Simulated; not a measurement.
# LiBH4: further runs on a relaxed guess, part 4 of 4

Aim: for this structure of LiBH4, see whether it has a gap, which orbitals make up the states near it and how charge is shared, tighten the relaxation, get the carriers' masses and repeat the electronic structure at other levels of theory.

DFT PBE, scalar-relativistic, plane waves, PAW. The steps go on from the part before.

**6. Level of theory: r2SCAN**

The input, input.yaml:

```yaml
crystal:
  lattice:
    - [4.2453093177, -0.0090592447, -0.0092955937]
    - [0.0652594449, 4.2552567412, -0.0061230611]
    - [0.2267914175, 0.2324391301, 5.7831896867]
  atoms:
    - { symbol: Li, position: [0.0241098935, 0.9760372224, 0.9996548368] }
    - { symbol: Li, position: [0.4441398638, 0.5531636805, 0.4996038986] }
    - { symbol: B, position: [0.9946118037, 0.4919948447, 0.7733700806] }
    - { symbol: B, position: [0.5105664334, 0.0029451139, 0.2267096545] }
    - { symbol: H, position: [0.0309804467, 0.4749652738, 0.982738988] }
    - { symbol: H, position: [0.7222978028, 0.8447453213, 0.3131394971] }
    - { symbol: H, position: [0.0883131254, 0.7472487119, 0.6946993485] }
    - { symbol: H, position: [0.5504638647, 0.2793178611, 0.2628669525] }
    - { symbol: H, position: [0.7146265659, 0.4626619941, 0.7419968955] }
    - { symbol: H, position: [0.253572687, 0.9146098688, 0.3063613463] }
    - { symbol: H, position: [0.14375964, 0.2785390346, 0.682240774] }
    - { symbol: H, position: [0.5225578732, 0.9737710728, 0.0166177276] }
basis:
  ecutwfc: 500
kpoints:
  mp_grid: { grid: [6, 6, 4] }
  band_path:
    path:
      - [[0.0, 0.0, 0.0], [0.0, -0.5, 0.0]]
      - [[-0.5, 0.0, 0.0], [0.0, 0.0, 0.0], [0.0, 0.0, -0.5]]
      - [[-0.5, -0.5, -0.5], [0.0, 0.0, 0.0], [-0.5, 0.0, -0.5]]
      - [[0.0, -0.5, -0.5], [0.0, 0.0, 0.0], [-0.5, -0.5, 0.0]]
    npoints: 10
hamiltonian:
  xc: r2scan
scf:
  occupations: { method: gaussian, width: 0.02 }
  n_extra_bands: 30
output:
  forces: true
  stress: true
  eigenvalues: true
  populations: true
  dos: { projected: true, de: 0.02, nscf_kmesh: { grid: [9, 9, 6] } }
  bader: false
  write_density: true
  write_potential: true
  elf: true
  volumetric_format: npy
```

Command:

```bash
$ dft run input.yaml --threads 1 --pin off --max-ram 2560MiB --backend cpu --events-out ev --progress --plain --runs-dir out
```

What it wrote:

```text
Warning: RAYON_NUM_THREADS=1 ignored (pool sized by the plan → 1); use --threads N
scf.n_extra_bands = 30 over 10 filled bands (N_el = 20.0): the run solves 40 bands
Engine: dft, aarch64-unknown-linux-gnu
Pseudopotentials: kind: paw
Pseudopotential: Li, paw, valence charge 3, recommended cutoff 500 eV (meta_gga), Li.paw
Pseudopotential: B, paw, valence charge 3, recommended cutoff 500 eV (meta_gga), B.paw
Pseudopotential: H, paw, valence charge 1, recommended cutoff 500 eV (meta_gga), H.paw
Functional definition: r2SCAN
  parameter k0 = 0.174
  parameter k1 = 0.065
  parameter a1 = 4.9479
  exchange = r2scan_x(k0 = k0, k1 = k1, a1 = a1)
  correlation = r2scan_c
Crystal: 12 atoms, lattice volume = 104.491 Å³
Basis set: ecut = 500 eV, 2637 PW (Γ), exchange–correlation on 128×128×180 points (64 copies of the dense FFT grid, shifted against one another)
Bands: 40, of which v1, the nominal top of the filled ones, is band 10 counted from 1 (9 counted from 0)
Symmetry: 1 space group operations
Space group: P1 (ITA 1), of the structure as read, at distance tolerance 4.7e-5 Å
k-points: 76 of 144 (time reversal used)
Non-local potential: Li, projectors of the file, l = 0: 3, l = 1: 2, l = 2: 1
Non-local potential: B, projectors of the file, l = 0: 2, l = 1: 2, l = 2: 1
Non-local potential: H, projectors of the file, l = 0: 2, l = 1: 1
PAW form: soft (Blöchl's): semilocal exchange-correlation on the pseudo side does not see the compensation charge
PAW frozen core: B, regenerated for the run's functional (the file was generated under x = pbe(κ = 0.804, μ = 0.2195149727645171), c = pbe(β = 0.06672455060314922))
PAW one-centre angular grid: Li, 302 points (default); XC on 327 of its mesh's 2665 points in the sphere
PAW one-centre angular grid: B, 302 points (default); XC on 160 Gauss nodes
PAW one-centre angular grid: H, 302 points (default); XC on 160 Gauss nodes
Initial density: superposition of atomic densities (neutral atoms: chi_scale 0, normalization atom), corrected by the library's trained network
Initial wavefunctions: pseudopotential atomic-orbital guess
Functional: x = r2scan, c = r2scan; τ floored in thin density (d = 2e-4 eV/Å³)
SCF iter   1: F=—  HF=-855.366470 eV  |F-HF|=—  |Δ(HF+E_count)|=         —  Δρ=3.49e-3  dr2=1.14e-2  dr2_τ=3.40e-1  ethr=1.77e-3  ⟨swp⟩=6.8  Hψ=14581  notcnv=0  defer=677
preconditioner: auto → none  [insulator: Δε(μ)=6.486 eV  Ē_g=19.025 eV  σ=0.020 eV  W_gap=1.00  n_scr=14 (ndim 8)  ℏωp=14.5 eV  f_vac=0.031  D(μ)=0.00/eV (n_scr^D=0)  ε∞_Penn≈1.6]
SCF iter   2: F=—  HF=-855.208911 eV  |F-HF|=—  |Δ(HF+E_count)|=   1.58e-1  Δρ=1.84e-3  dr2=2.11e-3  dr2_τ=9.89e-5  ethr=5.70e-5  ⟨swp⟩=3.0  Hψ=5305  notcnv=0  defer=1704
SCF iter   3: F=—  HF=-855.209797 eV  |F-HF|=—  |Δ(HF+E_count)|=   8.86e-4  Δρ=3.54e-4  dr2=1.24e-4  dr2_τ=9.65e-6  ethr=1.06e-5  ⟨swp⟩=2.0  Hψ=2516  notcnv=0  defer=1704
SCF iter   4: F=—  HF=-855.209813 eV  |F-HF|=—  |Δ(HF+E_count)|=   1.55e-5  Δρ=1.50e-4  dr2=2.75e-5  dr2_τ=1.32e-6  ethr=6.18e-7  ⟨swp⟩=2.0  Hψ=1943  notcnv=0  defer=1704
SCF iter   5: F=—  HF=-855.209810 eV  |F-HF|=—  |Δ(HF+E_count)|=   2.66e-6  Δρ=4.03e-5  dr2=1.63e-6  dr2_τ=3.54e-8  ethr=1.37e-7  ⟨swp⟩=2.3  Hψ=1832  notcnv=0  defer=1704
SCF iter   6: F=-855.209811 eV  HF=-855.209811 eV  |F-HF|=1.89e-8  |Δ(HF+E_count)|=   3.64e-7  Δρ=5.85e-6  dr2=2.70e-8  dr2_τ=2.52e-9  ethr=5.00e-10  ⟨swp⟩=13.4  Hψ=21047  notcnv=0
SCF 1 converged in 6 iterations: F = -855.209811 eV  dr2 = 2.70e-8
NSCF: frozen V_eff on 74 k-points
NSCF: frozen V_eff on 244 k-points
SCF converged after 6 iterations
Free energy (F): -855.209811 eV
Harris-Foulkes:  -855.209811 eV  (|F-HF|=1.89e-8)
Internal energy: -855.209811 eV  (E = F + TS)
E sigma→0 (E₀):  -855.209811 eV
Fermi energy:    0.413067 eV
--- Per-component energies (eV) ---
  E_band       = -273.141893
  E_kinetic    = 254.378309
  E_local      = -583.869456  (includes V_loc(G=0)·N_el)
  E_nonlocal   = -31.177099
  E_hartree    = 168.160157
  E_xc         = -157.707882
  E_vxc        = -216.456641  (∫ρ·V_xc dr)
  E_paw        = -208.594353  (= ΣΔE_a)
  E_vpaw       = -43.776319  (= ΣTr[D̂ρ^β])
  E_aug_tail   = -0.003980  (compensation charges beyond the density's cutoff)
  E_vtau       = 11.442413  (kinetic-family band-sum trace: ∫τ·v_τ [+ j·A + Jᵃ·Aᵃ] dr)
  E_ewald      = -296.358622
  E_core_change = -0.036884  (= ΣΔE_core)
  E_smearing   = -0.000000  (= −TS)
  E_closure    = -0.000000  (closes the sum)
  Σ components = -855.209811   (vs F -855.209811, Δ=0.00e0)
--- Forces (eV/Å), atoms counted from 1 ---
  atom   1  Li    -0.00318494     0.00242749     0.00080672
  atom   2  Li    -0.00167610     0.00138367    -0.00100498
  atom   3  B     -0.01627633    -0.00440197    -0.00565971
  atom   4  B      0.00731135     0.01380355     0.00791956
  atom   5  H     -0.01036984    -0.00028252    -0.10175250
  atom   6  H     -0.09733397     0.06382445    -0.04624157
  atom   7  H     -0.04035277    -0.12143014     0.05146198
  atom   8  H     -0.01658838    -0.11086958    -0.03256725
  atom   9  H      0.11105003     0.01203805     0.03064309
  atom  10  H      0.12238823     0.03641276    -0.05338808
  atom  11  H     -0.05823186     0.09809905     0.04812848
  atom  12  H      0.00326990     0.00899406     0.10162850
  max |Σ_I F_I| component: 2.58e-5 eV/Å
--- Stress (GPa, compression-positive) ---
       -1.030337       0.045536      -0.013564
        0.045534      -1.013274      -0.005843
       -0.013573      -0.005849      -1.072644
  P = ⅓ Tr σ = -1.0388 GPa (-10.388 kbar)
--- Band table (eV; the first three rows and the last of 76) ---
  k-point 0: bands = ["-47.3699", "-47.2673", "-10.0994", "-8.9631", "-4.5833", "-3.8200", "-3.6754", "-3.3695", "-3.0762", "-2.8781", "3.9560", "4.7958", "5.0264", "6.0348", "7.0722", "7.6956", "8.3836", "10.1971", "10.2811", "10.6992", "11.1729", "11.2373", "12.5438", "13.0702", "13.2997", "13.4576", "14.2218", "14.9819", "15.1242", "16.9943", "17.8555", "17.8917", "18.5795", "19.4819", "20.6363", "20.8513", "20.8988", "21.1437", "21.5278", "22.1643"]
  k-point 1: bands = ["-47.3699", "-47.2673", "-9.9726", "-9.1594", "-4.3774", "-3.7563", "-3.6140", "-3.4609", "-3.1973", "-2.9818", "4.0897", "5.1511", "5.3604", "5.9250", "7.0374", "7.4892", "7.9943", "9.5162", "9.7649", "10.6477", "11.0352", "11.6831", "12.4826", "13.1808", "13.4610", "14.4086", "14.5767", "15.2970", "15.8770", "16.3009", "17.1282", "18.1022", "18.6031", "18.9600", "19.2454", "19.6745", "20.9153", "21.3188", "21.7990", "23.2130"]
  k-point 2: bands = ["-47.3698", "-47.2673", "-9.7246", "-9.4731", "-3.9498", "-3.9114", "-3.6520", "-3.4009", "-3.2775", "-3.1872", "4.5681", "5.2519", "5.7433", "5.8301", "6.4378", "7.3221", "8.3221", "8.9578", "9.3572", "9.9650", "11.4685", "11.6867", "12.7497", "13.1037", "14.4857", "14.7837", "15.2505", "15.3939", "15.4862", "16.2288", "17.0650", "17.2154", "17.7013", "18.1927", "19.0657", "20.5062", "21.1298", "21.9685", "22.4227", "22.8244"]
  k-point 75: bands = ["-47.3696", "-47.2671", "-8.9420", "-8.9275", "-4.9729", "-4.4195", "-4.3665", "-4.2596", "-3.8121", "-3.7570", "4.9444", "5.1012", "7.4269", "7.4768", "8.0203", "8.0373", "8.2944", "9.2257", "10.5494", "10.8192", "12.0430", "12.1229", "12.2907", "12.3339", "12.8013", "13.7074", "15.1939", "15.8098", "16.3327", "17.6687", "17.9460", "18.0388", "18.6000", "19.6394", "20.3684", "20.6741", "20.8904", "21.3707", "21.8097", "22.3376"]
--- Löwdin populations: 12 sites ---
  site symbol       q [e]
     0     Li      2.1178
     1     Li      2.1255
     2      B      3.7270
     3      B      3.7263
     4      H      1.0146
     5      H      1.0183
     6      H      1.0223
     7      H      1.0423
     8      H      1.0420
     9      H      1.0209
    10      H      1.0171
    11      H      1.0150
  spilling = 0.005544 (of n_electrons = 20.000000)
```

It took 4 min on 1 thread of Arm Neoverse V1, shared host; peak memory 1 GiB.

Per atom:

```
atom  Löwdin electrons
 Li1              2.12
 Li2              2.13
  B3              3.73
  B4              3.73
  H5              1.01
  H6              1.02
  H7              1.02
  H8              1.04
  H9              1.04
 H10              1.02
 H11              1.02
 H12              1.01
```

From bands.tsv, the levels nearest the gap at the path's corners, in eV from the valence-band top:

```tsv
point	band 7	band 8	band 9	band 10	band 11	band 12	band 13	band 14
Γ	-0.80	-0.49	-0.20	0.00	6.83	7.67	7.90	8.91
X	-1.00	-0.77	-0.44	-0.25	7.96	8.54	9.06	9.28
Y	-1.01	-0.76	-0.44	-0.26	7.93	8.54	9.06	9.29
Γ	-0.80	-0.49	-0.20	0.00	6.83	7.67	7.90	8.91
Z	-0.77	-0.52	-0.40	-0.31	7.45	8.13	8.62	8.71
R	-1.49	-1.38	-0.93	-0.88	7.82	7.98	10.30	10.36
Γ	-0.80	-0.49	-0.20	0.00	6.83	7.67	7.90	8.91
T	-0.48	-0.41	-0.30	-0.22	8.32	8.43	8.90	9.48
U	-0.48	-0.40	-0.31	-0.21	8.34	8.43	8.87	9.53
Γ	-0.80	-0.49	-0.20	0.00	6.83	7.67	7.90	8.91
V	-1.23	-0.98	-0.85	-0.78	6.58	6.69	8.96	9.63
```

Highest filled and lowest empty level along the path:

```
distance (1/Å)  highest filled (eV)  lowest empty (eV)
          0.00                 0.00               6.83
          0.30                -0.09               7.16
          0.59                -0.21               7.76
          0.81                -0.25               7.87
          1.11                -0.12               7.29
          1.41                -0.01               6.86
          1.64                -0.04               6.86
          1.86                -0.19               7.18
          2.02                -0.88               7.82
          2.48                -0.38               7.67
          2.94                -0.08               6.98
          3.35                -0.05               6.91
          3.71                -0.15               7.81
          4.07                -0.22               8.32
          4.34                -0.17               8.13
          4.70                -0.08               7.05
          5.08                -0.02               6.88
          5.49                -0.31               7.44
          5.91                -0.72               6.65
```

States per cell in windows of 1 eV, from dos.tsv and pdos.tsv (zero at the valence-band top):

```
from  to  total  Li 2s  B 2s  B 2p  H 1s
  -6  -5   0.01   0.00  0.00  0.00  0.00
  -5  -4   0.00   0.00  0.00  0.00  0.00
  -4  -3   0.00   0.00  0.00  0.00  0.00
  -3  -2   1.11   0.02  0.01  0.52  0.55
  -2  -1   4.17   0.07  0.03  1.99  2.03
  -1   0   6.71   0.02  0.01  3.26  3.36
   0   1   0.01   0.00  0.00  0.00  0.00
   1   2   0.00   0.00  0.00  0.00  0.00
   2   3   0.00   0.00  0.00  0.00  0.00
   3   4   0.00   0.00  0.00  0.00  0.00
   4   5   0.00   0.00  0.00  0.00  0.00
   5   6   0.00   0.00  0.00  0.00  0.00
   6   7   0.11   0.00  0.01  0.03  0.03
   7   8   1.96   0.16  0.13  0.47  0.47
   8   9   2.86   0.44  0.25  0.64  0.64
   9  10   3.85   0.59  0.19  0.76  0.85
  10  11   3.21   0.56  0.13  0.54  0.59
```

Below -6 eV lie 8 or so more states.

Density in a lattice plane of the grid's cell (edges 4.25 and 5.79 Å, at 0.003 of the third edge), which holds Li and B and H.

Ten even steps from ' ' (0.01 e/Å³) to '@' (7.81 e/Å³):
```
++==..                            ::
                                    
                                    
                                    
                                    
                                    
                                    
                                    
                                    
                                    
                                    
                                    
                                    
          ......                    
            ....                    
                                    
                  ....              
                ......              
++==..          ........          ::
@@@@--            ....            ==
```
Columns run along the first of these edges and rows up along the second, over one cell in 18 and 20 even steps from the bottom left corner. Atoms in the plane (fractional): Li at (0.02, 1.00), B at (0.51, 0.23), H at (0.52, 0.02).

ELF in the same plane.

Ten even steps from ' ' (0.00) to '@' (1.00):
```
@@@@**..  ..##@@@@@@@@@@@@##..  ::##
----..      --##@@@@@@@@%%==      ..
              ::==####++--          
                  ....              
                                    
                                    
                                    
                                    
                                    
          ......    ..........      
    ..==****++--::::::--==++==::    
  ::**%%@@@@%%**==--==++**####++::  
  --%%@@@@@@@@##++--==**##%%%%##--  
  ==@@@@@@@@@@%%--..::++%%%%%%##==  
  --%%@@@@@@@@**..    --**######--  
  ..**%%%%%%##==..    ::==****++::  
    ..--++**++++++++++++++====::    
--::    ::==**%%@@@@@@@@##++--    ..
@@@@++    ==%%@@@@@@@@@@@@##--  ..##
@@@@%%::  --%%@@@@@@@@@@@@%%::  --@@
```
Columns run along the first of these edges and rows up along the second, over one cell in 18 and 20 even steps from the bottom left corner. Atoms in the plane (fractional): Li at (0.02, 1.00), B at (0.51, 0.23), H at (0.52, 0.02).

Both are smooth fields of the valence electrons: close to the nuclei they are not physical.

The highest ELF values outside the cores: 1.00 at H.

**7. Comparison of the levels of theory**

```
 level  gap (eV)  pressure (GPa)  CPU time  against the first
   PBE      6.14             0.0     2 min                × 1
r2SCAN      6.58            -1.0     4 min                × 2
```

All at the geometry relaxed with the first.

**8. Summary of results**

What follows sums up all 4 parts.

| quantity | value |
| --- | --- |
| gap | 6.14 eV, indirect on the path |
| gap over the zone | 6.14 eV, indirect |
| valence top, conduction bottom (fractional k) | (0.000, 0.000, 0.000), (0.500, 0.500, 0.000) |
| hole masses | 1.40 to 3.26 m0 along the directions sampled |
| electron masses | 0.52 to 0.73 m0 along the directions sampled |
| gap (r2SCAN) | 6.58 eV, indirect on the path |

It has a gap of 6.14 eV, with the valence top at Γ and the conduction bottom at V on the path. Of the projected weight, the top eV of the valence band is H 1s (50 %) and B 2p (49 %). Electron masses come out at 0.52 to 0.73 and hole masses at 1.40 to 3.26 m0. These cover the sampled directions only. The gap runs from 6.14 eV with PBE to 6.58 eV with r2SCAN. At this fixed cell r2SCAN gives -1.0 GPa, so it would relax to a smaller volume.
